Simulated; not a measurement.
**UBLYP/6-311G(d,p) run of HSi (SMILES [SiH])**

What is the electronic atomisation energy of HSi at UBLYP/6-311G**? 

The results are computed with an electronic-structure code.

## (1) The system as given

HSi: 2 atoms, total charge 0, spin state doublet. SMILES: `[SiH]`. Geometry: a GFN2-xTB relaxation, a rough one for these elements and not checked as a minimum.

Bond lengths: Si1–H2 1.517 Å.

## (2) The energy at UBLYP/6-311G(d,p)

File in.yaml:

```yaml
crystal:
  periodic: [false, false, false]
  atoms:
    - {symbol: Si, position_ang: [0.000000, 0.000000, 0.000000]}
    - {symbol: H, position_ang: [0.000000, 0.000000, 1.516560]}
basis:
  gaussian:
    orbitals: 6-311G_st__st_-spherical.json
total_charge: 0
magnetization:
  spin_polarized: true
  initial_magnetization: 1
hamiltonian:
  xc: {name: BLYP}
accuracy: high
```

The basis set 6-311G** is read from a file made from the Basis Set Exchange's data (not shown).

Started as:

```bash
$ dft run in.yaml --threads 1 --pin off --max-ram 2610MiB --events-out events.jsonl --progress --plain --runs-dir runs
```

What it wrote:

```text
Warning: RAYON_NUM_THREADS=1 ignored (pool sized by the plan → 1); use --threads N
Functional definition: BLYP
  name "BLYP"
  parameter beta = 0.0042
  parameter a = 0.04918
  parameter b = 0.132
  parameter c = 0.2533
  parameter d = 0.349
  exchange = b88_x(beta = beta)
  correlation = lyp_c(a = a, b = b, c = c, d = d)
456 factors; integrals over basis functions are off by at most 4.1e-9 eV
mean field evaluation 1: about -7890.5615 eV, gradient 8.3e0 eV
mean field evaluation 2: about -7890.8304 eV, gradient 5.6e0 eV
mean field evaluation 4: about -7891.1315 eV, gradient 3.2e-1 eV
mean field evaluation 8: about -7891.1299 eV, gradient 5.1e-3 eV
mean field evaluation 16: about -7891.1299 eV, gradient 1.2e-6 eV
mean field evaluation 32: about -7889.8372 eV, gradient 6.0e0 eV
mean field -7891.12987403 eV, -289.9936740706 hartree, gradient 3.2e-8 eV, S^2 0.752202; 3 other end points of the search recorded, 0 dependent functions left out
reference -7891.12990932 eV, -289.9936753675 hartree; 8, 7 occupied and 24, 25 virtual orbitals, 456 factors
Total energy: -7891.12990932 eV, -289.9936753675 hartree
```

It took 1.2 s on 1 thread of Arm Neoverse V2, shared host; peak memory 0.094 GiB.

## (3) The H atom at the same level

File run.yaml:

```yaml
crystal:
  periodic: [false, false, false]
  atoms:
    - {symbol: H, position_ang: [0.000000, 0.000000, 0.000000]}
basis:
  gaussian:
    orbitals: 6-311G_st__st_.json
magnetization:
  spin_polarized: true
  initial_magnetization: 1
hamiltonian:
  xc: {name: BLYP}
accuracy: high
```

The basis set 6-311G** is read from a file made from the Basis Set Exchange's data (not shown).

Run the same way, it converges to -0.49755 Eh (log not shown).

## (4) The Si atom, same level

File in.yaml:

```yaml
crystal:
  periodic: [false, false, false]
  atoms:
    - {symbol: Si, position_ang: [0.000000, 0.000000, 0.000000]}
basis:
  gaussian: {orbitals: 6-311G_st__st_-spherical.json}
hamiltonian: {xc: {name: BLYP}}
magnetization: {spin_polarized: true, initial_magnetization: 2}
accuracy: high
```

The basis set 6-311G** is read from a file made from the Basis Set Exchange's data (not shown).

Run the same way, it converges to -289.37985 Eh (log not shown).

## (5) Outcome

Level: UBLYP/6-311G**.

| quantity | value |
| --- | --- |
| molecule: total energy | -289.99368 Eh |
| molecule: ⟨S²⟩ | 0.752 |
| H atom: total energy | -0.49755 Eh |
| H atom: ⟨S²⟩ | 0.750 |
| Si atom: total energy | -289.37985 Eh |
| Si atom: ⟨S²⟩ | 2.001 |
| electronic atomisation energy | 3.164 eV |

**Reading.** Taking the molecule apart into free atoms costs 3.16 eV (305 kJ/mol), before zero-point energy and without spin-orbit coupling.
